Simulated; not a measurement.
# Ge2As: candidate structures, part 2 of 4

2 trial structures of Ge2As are relaxed, then compared.

DFT PBE, scalar-relativistic, plane waves, PAW. The steps go on from the part before.

### 3 The relaxation (candidate A)

Edit input.yaml of step 2 so:

```diff
@@ -15,3 +15,3 @@
 kpoints:
-  mp_grid: { grid: [6, 6, 4] }
+  mp_grid: { grid: [12, 12, 6] }
 hamiltonian:
@@ -20,3 +20,2 @@
   occupations: { method: gaussian, width: 0.1 }
-  lower_state_search: "off"
 output:
@@ -25 +24,6 @@
   eigenvalues: true
+relax:
+  adjacent_minimum: "off"
+  f_tol: 0.01
+  max_steps: 80
+  cell: { stress_tol: 0.05 }
```

Started as:

```sh
$ dft run input.yaml --threads 1 --pin off --max-ram 2560MiB --backend cpu --events-out ev --progress --plain --runs-dir out
```

Standard output:

```text
Warning: RAYON_NUM_THREADS=1 ignored (pool sized by the plan → 1); use --threads N
Engine: dft, x86_64-unknown-linux-gnu
Pseudopotentials: kind: paw
Pseudopotential: Ge, paw, valence charge 14, recommended cutoff 420 eV (normal), Ge.paw
Pseudopotential: As, paw, valence charge 15, recommended cutoff 420 eV (normal), As.paw
Functional definition: PBE
  parameter kappa = 0.804
  parameter beta = 0.06672455060314922
  exchange = pbe_x(kappa = kappa, mu = beta*pi^2/3)
  correlation = pbe_c(beta = beta)
Crystal: 6 atoms, lattice volume = 117.062 Å³
Basis set: ecut = 420 eV, 2321 PW (Γ), exchange–correlation on 60×60×96 points (8 copies of the dense FFT grid, shifted against one another)
Bands: 52, of which v1, the nominal top of the filled ones, is band 43 counted from 1 (42 counted from 0)
Symmetry: 24 space group operations
Space group: P63/mmc (ITA 194), of the structure as read, at distance tolerance 4.9e-5 Å
k-points: 76 of 864
Non-local potential: Ge, projectors of the file, l = 0: 2, l = 1: 2, l = 2: 3, l = 3: 1
Non-local potential: As, projectors of the file, l = 0: 2, l = 1: 2, l = 2: 3, l = 3: 1
PAW form: soft (Blöchl's): semilocal exchange-correlation on the pseudo side does not see the compensation charge
PAW one-centre angular grid: Ge, 590 points (default); XC on 64 Gauss nodes
PAW one-centre angular grid: As, 590 points (default); XC on 64 Gauss nodes
Initial density: superposition of atomic densities (neutral atoms: chi_scale 0, normalization atom), corrected by the library's trained network
Initial wavefunctions: pseudopotential atomic-orbital guess
Functional: x = pbe(κ = 0.804, μ = 0.2195149727645171), c = pbe(β = 0.06672455060314922)
SCF iter   1: F=—  HF=-26889.878912 eV  |F-HF|=—  |Δ(HF+E_count)|=         —  Δρ=1.96e-3  dr2=6.84e-3  ethr=1.77e-3  ⟨swp⟩=5.7  Hψ=13589  notcnv=0  defer=9
preconditioner: auto → Kerker (q_TF=auto, 2.592 Å⁻¹)  [metal: Δε(μ)=0.003 eV  Ē_g=20.245 eV  σ=0.100 eV  W_gap=0.01  n_scr=34 (ndim 8)  ℏωp=27.9 eV  f_vac=0.000  D(μ)=4.30/eV (n_scr^D=34)]
SCF iter   2: F=—  HF=-26889.876655 eV  |F-HF|=—  |Δ(HF+E_count)|=   2.26e-3  Δρ=1.15e-3  dr2=2.36e-3  ethr=7.96e-6  ⟨swp⟩=1.3  Hψ=4584  notcnv=0  defer=12
SCF iter   3: F=—  HF=-26889.876542 eV  |F-HF|=—  |Δ(HF+E_count)|=   1.13e-4  Δρ=3.54e-4  dr2=1.24e-4  ethr=2.75e-6  ⟨swp⟩=2.2  Hψ=6530  notcnv=0  defer=12
SCF iter   4: F=—  HF=-26889.876419 eV  |F-HF|=—  |Δ(HF+E_count)|=   1.23e-4  Δρ=1.56e-4  dr2=4.14e-5  ethr=1.44e-7  ⟨swp⟩=2.0  Hψ=7045  notcnv=0  defer=12
SCF iter   5: F=—  HF=-26889.876273 eV  |F-HF|=—  |Δ(HF+E_count)|=   1.46e-4  Δρ=5.53e-5  dr2=4.61e-6  ethr=4.82e-8  ⟨swp⟩=2.9  Hψ=7025  notcnv=0  defer=12
SCF iter   6: F=—  HF=-26889.876272 eV  |F-HF|=—  |Δ(HF+E_count)|=   4.81e-7  Δρ=1.61e-5  dr2=4.75e-7  ethr=5.36e-9  ⟨swp⟩=2.0  Hψ=6284  notcnv=0  defer=12
SCF iter   7: F=—  HF=-26889.876272 eV  |F-HF|=—  |Δ(HF+E_count)|=   1.06e-7  Δρ=1.12e-5  dr2=1.34e-7  ethr=1.16e-10  ⟨swp⟩=7.5  Hψ=16051  notcnv=0
SCF iter   8: F=-26889.876272 eV  HF=-26889.876272 eV  |F-HF|=1.16e-10  |Δ(HF+E_count)|=   1.36e-7  Δρ=3.30e-6  dr2=1.74e-8  ethr=1.16e-10  ⟨swp⟩=4.0  Hψ=13209  notcnv=0
SCF 1 converged in 8 iterations: F = -26889.876272 eV  dr2 = 1.74e-8
relax step   1: F+E_penalty+E_count = -26889.87627203 eV  Δ(F+E_penalty+E_count) = +0.000e0 eV  max|allowed force component| = 2.887e-1 eV/Å  Δτ_max = 0.0000 Å  P = +2.962 GPa  Ω = 117.062 Å³  (8 SCF iters, dr2 threshold 1.00e-7 eV, accepted)
Crystal: 6 atoms, lattice volume = 124.006 Å³
Basis set: ecut = 420 eV, 2443 PW (Γ), exchange–correlation on 60×60×96 points (8 copies of the dense FFT grid, shifted against one another)
Initial density: handed on by an earlier stage of this run
Initial wavefunctions: those handed on with the density
iter 1 solved again at ethr=3.05e-5 eV; its pass at ethr=3.10e-3 eV (dr2=2.62e-2 eV) is discarded
SCF iter   1: F=—  HF=-26890.070555 eV  |F-HF|=—  |Δ(HF+E_count)|=         —  Δρ=3.82e-3  dr2=2.59e-2  ethr=3.05e-5  ⟨swp⟩=2.1  Hψ=18528  notcnv=0
preconditioner: auto → Kerker (q_TF=auto, 2.567 Å⁻¹)  [metal: Δε(μ)=0.004 eV  Ē_g=20.092 eV  σ=0.100 eV  W_gap=0.02  n_scr=36 (ndim 8)  ℏωp=27.1 eV  f_vac=0.008  D(μ)=4.50/eV (n_scr^D=36)]
SCF iter   2: F=—  HF=-26890.066725 eV  |F-HF|=—  |Δ(HF+E_count)|=   3.83e-3  Δρ=2.05e-3  dr2=6.79e-3  ethr=3.01e-5  ⟨swp⟩=1.2  Hψ=3974  notcnv=0
SCF iter   3: F=—  HF=-26890.065687 eV  |F-HF|=—  |Δ(HF+E_count)|=   1.04e-3  Δρ=4.95e-4  dr2=3.33e-4  ethr=7.89e-6  ⟨swp⟩=2.0  Hψ=7221  notcnv=0
SCF iter   4: F=—  HF=-26890.065378 eV  |F-HF|=—  |Δ(HF+E_count)|=   3.09e-4  Δρ=2.49e-4  dr2=6.94e-5  ethr=3.88e-7  ⟨swp⟩=2.0  Hψ=7248  notcnv=0
SCF iter   5: F=—  HF=-26890.065387 eV  |F-HF|=—  |Δ(HF+E_count)|=   8.32e-6  Δρ=4.26e-5  dr2=3.37e-6  ethr=8.07e-8  ⟨swp⟩=2.0  Hψ=4759  notcnv=0
SCF iter   6: F=—  HF=-26890.065388 eV  |F-HF|=—  |Δ(HF+E_count)|=   7.64e-7  Δρ=2.46e-5  dr2=8.76e-7  ethr=6.98e-10  ⟨swp⟩=6.0  Hψ=16882  notcnv=0
SCF iter   7: F=-26890.065387 eV  HF=-26890.065387 eV  |F-HF|=9.78e-9  |Δ(HF+E_count)|=   3.96e-7  Δρ=1.06e-5  dr2=2.75e-7  ethr=6.98e-10  ⟨swp⟩=4.7  Hψ=14334  notcnv=0
SCF 2 converged in 7 iterations: F = -26890.065387 eV  dr2 = 2.75e-7
relax step   2: F+E_penalty+E_count = -26890.06538718 eV  Δ(F+E_penalty+E_count) = -1.891e-1 eV  max|allowed force component| = 3.160e-1 eV/Å  Δτ_max = 0.0561 Å  P = -0.553 GPa  Ω = 124.006 Å³  energy of the carried Pulay correction = -1.247e-3 eV  (7 SCF iters, dr2 threshold 6.00e-7 eV, accepted)
Crystal: 6 atoms, lattice volume = 127.966 Å³
Basis set: ecut = 420 eV, 2539 PW (Γ), exchange–correlation on 60×60×96 points (8 copies of the dense FFT grid, shifted against one another)
iter 1 solved again at ethr=1.93e-5 eV; its pass at ethr=3.10e-3 eV (dr2=1.66e-2 eV) is discarded
SCF iter   1: F=—  HF=-26890.292212 eV  |F-HF|=—  |Δ(HF+E_count)|=         —  Δρ=3.75e-3  dr2=1.66e-2  ethr=1.93e-5  ⟨swp⟩=1.5  Hψ=20442  notcnv=0
preconditioner: auto → LDOS  [metal: Δε(μ)=0.044 eV  Ē_g=20.072 eV  σ=0.100 eV  W_gap=0.23  n_scr=36 (ndim 8)  ℏωp=26.7 eV  f_vac=0.014  D(μ)=3.30/eV (n_scr^D=22)  β→1.0]
SCF iter   2: F=—  HF=-26890.289696 eV  |F-HF|=—  |Δ(HF+E_count)|=   2.52e-3  Δρ=1.07e-3  dr2=1.61e-3  ethr=1.93e-5  ⟨swp⟩=2.7  Hψ=6478  notcnv=0
SCF iter   3: F=—  HF=-26890.289596 eV  |F-HF|=—  |Δ(HF+E_count)|=   9.97e-5  Δρ=4.55e-4  dr2=4.68e-4  ethr=1.87e-6  ⟨swp⟩=2.0  Hψ=6482  notcnv=0
SCF iter   4: F=—  HF=-26890.289381 eV  |F-HF|=—  |Δ(HF+E_count)|=   2.15e-4  Δρ=1.87e-4  dr2=6.55e-5  ethr=5.45e-7  ⟨swp⟩=3.0  Hψ=7056  notcnv=0
SCF iter   5: F=—  HF=-26890.289359 eV  |F-HF|=—  |Δ(HF+E_count)|=   2.14e-5  Δρ=4.46e-5  dr2=2.83e-6  ethr=7.62e-8  ⟨swp⟩=3.0  Hψ=6926  notcnv=0
SCF iter   6: F=-26890.289358 eV  HF=-26890.289358 eV  |F-HF|=2.09e-8  |Δ(HF+E_count)|=   1.77e-6  Δρ=7.22e-6  dr2=6.28e-8  ethr=6.98e-10  ⟨swp⟩=6.9  Hψ=17782  notcnv=0
SCF 3 converged in 6 iterations: F = -26890.289358 eV  dr2 = 6.28e-8
relax step   3: F+E_penalty+E_count = -26890.28935760 eV  Δ(F+E_penalty+E_count) = -2.240e-1 eV  max|allowed force component| = 2.399e-1 eV/Å  Δτ_max = 0.0731 Å  P = -1.949 GPa  Ω = 127.966 Å³  energy of the carried Pulay correction = -1.926e-3 eV  (6 SCF iters, dr2 threshold 6.00e-7 eV, accepted)
[... from here on, the SCF cycles and remarks between the steps are left out ...]
relax step   4: F+E_penalty+E_count = -26890.50476962 eV  Δ(F+E_penalty+E_count) = -2.154e-1 eV  max|allowed force component| = 4.256e-2 eV/Å  Δτ_max = 0.0806 Å  P = -1.673 GPa  Ω = 128.989 Å³  energy of the carried Pulay correction = -2.098e-3 eV  (6 SCF iters, dr2 threshold 6.00e-7 eV, accepted)
relax step   5: F+E_penalty+E_count = -26890.64871702 eV  Δ(F+E_penalty+E_count) = -1.439e-1 eV  max|allowed force component| = 7.550e-2 eV/Å  Δτ_max = 0.0168 Å  P = -1.134 GPa  Ω = 127.008 Å³  energy of the carried Pulay correction = -1.764e-3 eV  (6 SCF iters, dr2 threshold 6.00e-7 eV, accepted)
relax step   6: F+E_penalty+E_count = -26890.67751966 eV  Δ(F+E_penalty+E_count) = -2.880e-2 eV  max|allowed force component| = 2.249e-2 eV/Å  Δτ_max = 0.0175 Å  P = +0.275 GPa  Ω = 123.491 Å³  energy of the carried Pulay correction = -1.157e-3 eV  (6 SCF iters, dr2 threshold 6.00e-7 eV, accepted)
relax step   7: F+E_penalty+E_count = -26890.68047318 eV  Δ(F+E_penalty+E_count) = -2.954e-3 eV  max|allowed force component| = 6.830e-3 eV/Å  Δτ_max = 0.0028 Å  P = -0.582 GPa  Ω = 124.204 Å³  energy of the carried Pulay correction = -1.281e-3 eV  (5 SCF iters, dr2 threshold 6.00e-7 eV, accepted)
relax step   8: F+E_penalty+E_count = -26890.68258331 eV  Δ(F+E_penalty+E_count) = -2.110e-3 eV  max|allowed force component| = 1.989e-3 eV/Å  Δτ_max = 0.0052 Å  P = +0.150 GPa  Ω = 122.764 Å³  energy of the carried Pulay correction = -1.029e-3 eV  (5 SCF iters, dr2 threshold 6.00e-7 eV, accepted)
relax step   9: F+E_penalty+E_count = -26890.68268059 eV  Δ(F+E_penalty+E_count) = -9.728e-5 eV  max|allowed force component| = 3.535e-4 eV/Å  Δτ_max = 0.0012 Å  P = +0.001 GPa  Ω = 123.097 Å³  energy of the carried Pulay correction = -1.088e-3 eV  (5 SCF iters, dr2 threshold 6.01e-8 eV, accepted)
relax step  10: F+E_penalty+E_count = -26890.78884070 eV  Δ(F+E_penalty+E_count) = -1.062e-1 eV  max|allowed force component| = 6.490e-3 eV/Å  Δτ_max = 0.0000 Å  P = +1.286 GPa  Ω = 123.097 Å³  stress off target by 3.47e0 GPa  SCF on the basis re-selected at this cell (its energy is not comparable with the rows above)  (9 SCF iters)
relax step  11: F+E_penalty+E_count = -26890.87456869 eV  Δ(F+E_penalty+E_count) = -8.573e-2 eV  max|allowed force component| = 7.292e-2 eV/Å  Δτ_max = 0.0010 Å  P = +0.649 GPa  Ω = 123.665 Å³  energy of the carried Pulay correction = -1.542e-4 eV  (5 SCF iters, dr2 threshold 6.00e-7 eV, accepted)
relax step  12: F+E_penalty+E_count = -26890.95138096 eV  Δ(F+E_penalty+E_count) = -7.681e-2 eV  max|allowed force component| = 6.645e-2 eV/Å  Δτ_max = 0.0163 Å  P = +0.142 GPa  Ω = 124.079 Å³  energy of the carried Pulay correction = -2.848e-4 eV  (6 SCF iters, dr2 threshold 6.00e-7 eV, accepted)
relax step  13: F+E_penalty+E_count = -26891.00740705 eV  Δ(F+E_penalty+E_count) = -5.603e-2 eV  max|allowed force component| = 1.832e-2 eV/Å  Δτ_max = 0.0195 Å  P = +0.188 GPa  Ω = 123.126 Å³  energy of the carried Pulay correction = -1.647e-4 eV  (7 SCF iters, dr2 threshold 6.00e-7 eV, accepted)
relax step  14: F+E_penalty+E_count = -26891.01283854 eV  Δ(F+E_penalty+E_count) = -5.431e-3 eV  max|allowed force component| = 5.208e-2 eV/Å  Δτ_max = 0.0128 Å  P = +0.104 GPa  Ω = 122.394 Å³  energy of the carried Pulay correction = -9.015e-5 eV  (7 SCF iters, dr2 threshold 6.00e-7 eV, accepted)
relax step  15: F+E_penalty+E_count = -26891.01622834 eV  Δ(F+E_penalty+E_count) = -3.390e-3 eV  max|allowed force component| = 7.079e-2 eV/Å  Δτ_max = 0.0059 Å  P = +0.036 GPa  Ω = 123.333 Å³  energy of the carried Pulay correction = -2.314e-4 eV  (5 SCF iters, dr2 threshold 6.00e-7 eV, accepted)
relax step  16: F+E_penalty+E_count = -26891.01754105 eV  Δ(F+E_penalty+E_count) = -1.313e-3 eV  max|allowed force component| = 1.329e-2 eV/Å  Δτ_max = 0.0076 Å  P = -0.084 GPa  Ω = 123.236 Å³  energy of the carried Pulay correction = -2.148e-4 eV  (5 SCF iters, dr2 threshold 3.13e-7 eV, accepted)
relax step  17: F+E_penalty+E_count = -26891.01763522 eV  Δ(F+E_penalty+E_count) = -9.417e-5 eV  max|allowed force component| = 1.859e-4 eV/Å  Δτ_max = 0.0012 Å  P = +0.003 GPa  Ω = 123.109 Å³  energy of the carried Pulay correction = -1.927e-4 eV  (5 SCF iters, dr2 threshold 2.83e-8 eV, accepted)
relax step  18: F+E_penalty+E_count = -26891.03157834 eV  Δ(F+E_penalty+E_count) = -1.394e-2 eV  max|allowed force component| = 7.211e-4 eV/Å  Δτ_max = 0.0000 Å  P = +0.233 GPa  Ω = 123.109 Å³  stress off target by 6.34e-1 GPa  SCF on the basis re-selected at this cell (its energy is not comparable with the rows above)  (9 SCF iters)
relax step  19: F+E_penalty+E_count = -26891.03430190 eV  Δ(F+E_penalty+E_count) = -2.724e-3 eV  max|allowed force component| = 9.436e-4 eV/Å  Δτ_max = 0.0048 Å  P = +0.088 GPa  Ω = 123.321 Å³  energy of the carried Pulay correction = -3.375e-5 eV  (5 SCF iters, dr2 threshold 6.00e-7 eV, accepted)
relax step  20: F+E_penalty+E_count = -26891.03456311 eV  Δ(F+E_penalty+E_count) = -2.612e-4 eV  max|allowed force component| = 7.305e-3 eV/Å  Δτ_max = 0.0024 Å  P = -0.142 GPa  Ω = 123.718 Å³  energy of the carried Pulay correction = -1.024e-4 eV  (6 SCF iters, dr2 threshold 1.38e-7 eV, accepted)
relax step  21: F+E_penalty+E_count = -26891.03474046 eV  Δ(F+E_penalty+E_count) = -1.774e-4 eV  max|allowed force component| = 1.093e-3 eV/Å  Δτ_max = 0.0005 Å  P = -0.002 GPa  Ω = 123.451 Å³  energy of the carried Pulay correction = -5.481e-5 eV  (5 SCF iters, dr2 threshold 5.25e-8 eV, accepted)
iter 1 solved again at ethr=8.53e-8 eV; its pass at ethr=3.10e-3 eV (dr2=7.34e-5 eV) is discarded
SCF iter   1: F=—  HF=-26891.031114 eV  |F-HF|=—  |Δ(HF+E_count)|=         —  Δρ=6.07e-4  dr2=9.65e-6  ethr=8.53e-8  ⟨swp⟩=2.3  Hψ=21679  notcnv=0
SCF iter   2: F=—  HF=-26891.033859 eV  |F-HF|=—  |Δ(HF+E_count)|=   2.74e-3  Δρ=3.08e-4  dr2=2.43e-6  ethr=1.12e-8  ⟨swp⟩=2.0  Hψ=4837  notcnv=0
SCF iter   3: F=—  HF=-26891.034793 eV  |F-HF|=—  |Δ(HF+E_count)|=   9.34e-4  Δρ=4.08e-6  dr2=2.81e-9  ethr=2.82e-9  ⟨swp⟩=2.0  Hψ=4541  notcnv=0
SCF iter   4: F=—  HF=-26891.034793 eV  |F-HF|=—  |Δ(HF+E_count)|=   1.47e-7  Δρ=6.76e-7  dr2=9.47e-10  ethr=1.00e-12  ⟨swp⟩=6.0  Hψ=16706  notcnv=0
SCF iter   5: F=—  HF=-26891.034793 eV  |F-HF|=—  |Δ(HF+E_count)|=  1.13e-10  Δρ=4.28e-7  dr2=3.79e-10  ethr=1.10e-12  ⟨swp⟩=2.0  Hψ=7197  notcnv=0
SCF iter   6: F=-26891.034793 eV  HF=-26891.034793 eV  |F-HF|=7.28e-12  |Δ(HF+E_count)|=  8.37e-11  Δρ=9.21e-8  dr2=1.59e-11  ethr=1.00e-12  ⟨swp⟩=3.0  Hψ=12562  notcnv=0
SCF 22 converged in 6 iterations: F = -26891.034793 eV  dr2 = 1.59e-11
relax step  22: F+E_penalty+E_count = -26891.03479342 eV  Δ(F+E_penalty+E_count) = -5.296e-5 eV  max|allowed force component| = 1.074e-3 eV/Å  Δτ_max = 0.0000 Å  P = -0.002 GPa  Ω = 123.451 Å³  stress off target by 3.97e-3 GPa  SCF on the basis re-selected at this cell (its energy is not comparable with the rows above)  (6 SCF iters)
basis re-selected at this cell: Δ(F+E_penalty+E_count) = -5.296e-5 eV, ΔP = -0.000 GPa vs the last step (what re-selecting the basis moved, of the pressure what is left beyond the Pulay correction that the steps carried, after the strain that the cell walked since its last selection, with what the two solves' SCF thresholds leave and, on support functions, any second-order correction that the steps lacked; it is no measure of the basis error at this ecutwfc). This SCF's stress stands 3.97e-3 GPa from its target on what of the cell is left free (relax.cell.stress_tol is 5.00e-2 GPa) and its largest allowed force component is 1.07e-3 eV/Å (relax.f_tol is 1.00e-2 eV/Å): within both
SCF converged after 6 iterations
Free energy (F): -26891.034793 eV
Harris-Foulkes:  -26891.034793 eV  (|F-HF|=7.28e-12)
Internal energy: -26891.022784 eV  (E = F + TS)
E sigma→0 (E₀):  -26891.028789 eV
Entropy (-TS):   -0.012009 eV (-2.002 meV/atom)
Fermi energy:    10.243443 eV
--- Per-component energies (eV) ---
  E_band       = -972.760639
  E_kinetic    = 645.347760
  E_local      = -12222.068835  (includes V_loc(G=0)·N_el)
  E_nonlocal   = 321.486902
  E_hartree    = 5731.294513
  E_xc         = -459.850707
  E_vxc        = -415.384861  (∫ρ·V_xc dr)
  E_paw        = -11737.363430  (= ΣΔE_a)
  E_vpaw       = -764.731979  (= ΣTr[D̂ρ^β])
  E_aug_tail   = 0.001206  (compensation charges beyond the density's cutoff)
  E_ewald      = -9169.870193
  E_smearing   = -0.012009  (= −TS)
  E_closure    = -0.000000  (closes the sum)
  Σ components = -26891.034793   (vs F -26891.034793, Δ=0.00e0)
--- Forces (eV/Å), atoms counted from 1 ---
  atom   1  Ge     0.00000000     0.00000000     0.00107416
  atom   2  Ge     0.00000000    -0.00000000     0.00107416
  atom   3  Ge     0.00000000     0.00000000    -0.00107416
  atom   4  Ge     0.00000000    -0.00000000    -0.00107416
  atom   5  As    -0.00000000     0.00000000     0.00000000
  atom   6  As     0.00000000    -0.00000000     0.00000000
  max |Σ_I F_I| component: 1.15e-17 eV/Å
--- Stress (GPa, compression-positive) ---
       -0.003973      -0.000000       0.000000
       -0.000000      -0.003973       0.000000
        0.000000       0.000000       0.001147
  P = ⅓ Tr σ = -0.0023 GPa (-0.023 kbar)
--- Band table (eV; the first three rows and the last of 76) ---
  k-point 0: bands = ["-25.5999", "-25.5999", "-25.5997", "-25.5997", "-25.5997", "-25.5997", "-25.5928", "-25.5928", "-25.5928", "-25.5928", "-14.5755", "-14.5755", "-14.5689", "-14.5689", "-14.5421", "-14.5246", "-14.5246", "-14.5221", "-14.5221", "-14.5217", "-14.4841", "-14.4724", "-14.4724", "-14.4697", "-14.4697", "-14.4627", "-14.4487", "-14.4487", "-14.4417", "-14.4417", "-3.4105", "-2.6515", "-0.9693", "2.0629", "2.8831", "7.3768", "8.9513", "9.4958", "9.4958", "9.5551", "9.5551", "10.7600", "11.6401", "11.6401", "12.0164", "12.0164", "12.3994", "13.6230", "13.6230", "13.7411", "14.3585", "14.3585"]
  k-point 1: bands = ["-25.5999", "-25.5999", "-25.5997", "-25.5997", "-25.5997", "-25.5997", "-25.5928", "-25.5928", "-25.5928", "-25.5928", "-14.5750", "-14.5750", "-14.5694", "-14.5694", "-14.5411", "-14.5244", "-14.5244", "-14.5237", "-14.5222", "-14.5222", "-14.4820", "-14.4722", "-14.4722", "-14.4699", "-14.4699", "-14.4637", "-14.4482", "-14.4482", "-14.4422", "-14.4422", "-3.3771", "-2.7386", "-0.8075", "1.5498", "3.4514", "6.9730", "9.2516", "9.5004", "9.5004", "9.5518", "9.5518", "10.6977", "11.6532", "11.6532", "11.9724", "11.9724", "12.4447", "13.5151", "13.7044", "13.7044", "14.3425", "14.3425"]
  k-point 2: bands = ["-25.5999", "-25.5999", "-25.5997", "-25.5997", "-25.5997", "-25.5997", "-25.5928", "-25.5928", "-25.5928", "-25.5928", "-14.5739", "-14.5739", "-14.5706", "-14.5706", "-14.5382", "-14.5284", "-14.5239", "-14.5239", "-14.5227", "-14.5227", "-14.4771", "-14.4717", "-14.4717", "-14.4704", "-14.4704", "-14.4669", "-14.4468", "-14.4468", "-14.4434", "-14.4434", "-3.2789", "-2.9275", "-0.3950", "0.8325", "4.3317", "6.1676", "9.5126", "9.5126", "9.5424", "9.5424", "9.7557", "10.5094", "11.6955", "11.6955", "11.8730", "11.8730", "12.5822", "13.1380", "13.9011", "13.9011", "14.2725", "14.2725"]
  k-point 75: bands = ["-25.6006", "-25.6006", "-25.6005", "-25.6005", "-25.5983", "-25.5983", "-25.5914", "-25.5914", "-25.5910", "-25.5910", "-14.5718", "-14.5718", "-14.5214", "-14.5214", "-14.5170", "-14.5170", "-14.5115", "-14.5115", "-14.5070", "-14.5070", "-14.5046", "-14.5046", "-14.4820", "-14.4820", "-14.4768", "-14.4768", "-14.4724", "-14.4724", "-14.4538", "-14.4538", "-0.4659", "-0.4659", "1.2064", "1.2064", "2.5020", "2.5020", "5.9736", "5.9736", "6.0345", "6.0345", "6.2887", "6.2887", "10.9930", "10.9930", "11.1925", "11.1925", "11.9095", "11.9095", "16.0961", "16.0961", "17.3490", "17.3490"]
--- Relaxed structure (19 steps of the walk, 19 accepted, 3 SCFs on fresh bases) ---
  F+E_penalty+E_count = -26891.03479342 eV   max|allowed force component| = 1.074e-3 eV/Å   (the final SCF, on the basis selected at the relaxed cell)
  cell:  # Å, volume = 123.4506 Å³
    - [3.7786943933627057, 2.4899147645351125e-11, 0.0]
    - [-1.8893471967029163, 3.272445337777482, 0.0]
    - [0.0, 0.0, 9.9834163538223]
  atoms:
    - { symbol: Ge, position: [0.33333333333333326, 0.6666666666666665, 0.4134782042432047] }
    - { symbol: Ge, position: [0.6666666666666666, 0.33333333333333337, 0.9134782042432049] }
    - { symbol: Ge, position: [0.33333333333333326, 0.6666666666666665, 0.08652179575679533] }
    - { symbol: Ge, position: [0.6666666666666666, 0.33333333333333337, 0.5865217957567952] }
    - { symbol: As, position: [-8.884312307448714e-33, -4.5129398068018504e-33, 0.24999999999999997] }
    - { symbol: As, position: [8.003042867854443e-33, 4.218234473380744e-33, 0.7499999999999999] }
```

Run time: 8.6 min. Hardware: 1 thread of Intel Xeon Platinum 8488C (Sapphire Rapids), shared host; peak memory 0.68 GiB.

The steps of the relaxation:

```
step  E - E(step 1) (eV/cell)  largest force component (eV/Å)  pressure (GPa)  volume (Å³)
   1                   0.0000                          0.2887            2.96       117.06
   2                  -0.1891                          0.3160           -0.55       124.01
   3                  -0.4131                          0.2399           -1.95       127.97
   4                  -0.6285                          0.0426           -1.67       128.99
   5                  -0.7724                          0.0755           -1.13       127.01
   6                  -0.8012                          0.0225            0.28       123.49
   7                  -0.8042                          0.0068           -0.58       124.20
   8                  -0.8063                          0.0020            0.15       122.76
   9                  -0.8064                          0.0004            0.00       123.10
  10                  -0.9126                          0.0065            1.29       123.10
  11                  -0.9983                          0.0729            0.65       123.66
  12                  -1.0751                          0.0665            0.14       124.08
  13                  -1.1311                          0.0183            0.19       123.13
  14                  -1.1366                          0.0521            0.10       122.39
  15                  -1.1400                          0.0708            0.04       123.33
  16                  -1.1413                          0.0133           -0.08       123.24
  17                  -1.1414                          0.0002            0.00       123.11
  18                  -1.1553                          0.0007            0.23       123.11
  19                  -1.1580                          0.0009            0.09       123.32
  20                  -1.1583                          0.0073           -0.14       123.72
  21                  -1.1585                          0.0011            0.00       123.45
  22                  -1.1585                          0.0011            0.00       123.45
```

Step 1 is the start. Steps 10, 18, 22 each repeat the geometry before them on a plane-wave basis chosen anew, so the energy can jump there without any move.

|  | before | after | change |
| --- | --- | --- | --- |
| a (Å) | 4.381 | 3.779 | -13.7 % |
| b (Å) | 4.381 | 3.779 | -13.7 % |
| c (Å) | 7.043 | 9.983 | +41.8 % |
| volume (Å³/atom) | 19.51 | 20.58 | +5.5 % |
| shortest distance (Å) | 2.626 | 2.725 | +3.8 % |
| space group (0.01 Å) | P6_3/mmc | P6_3/mmc | same |

Forces and stress were held to the start's 24 operations: a distortion of lower symmetry was not tested.

(Continued in part 3 of 4.)
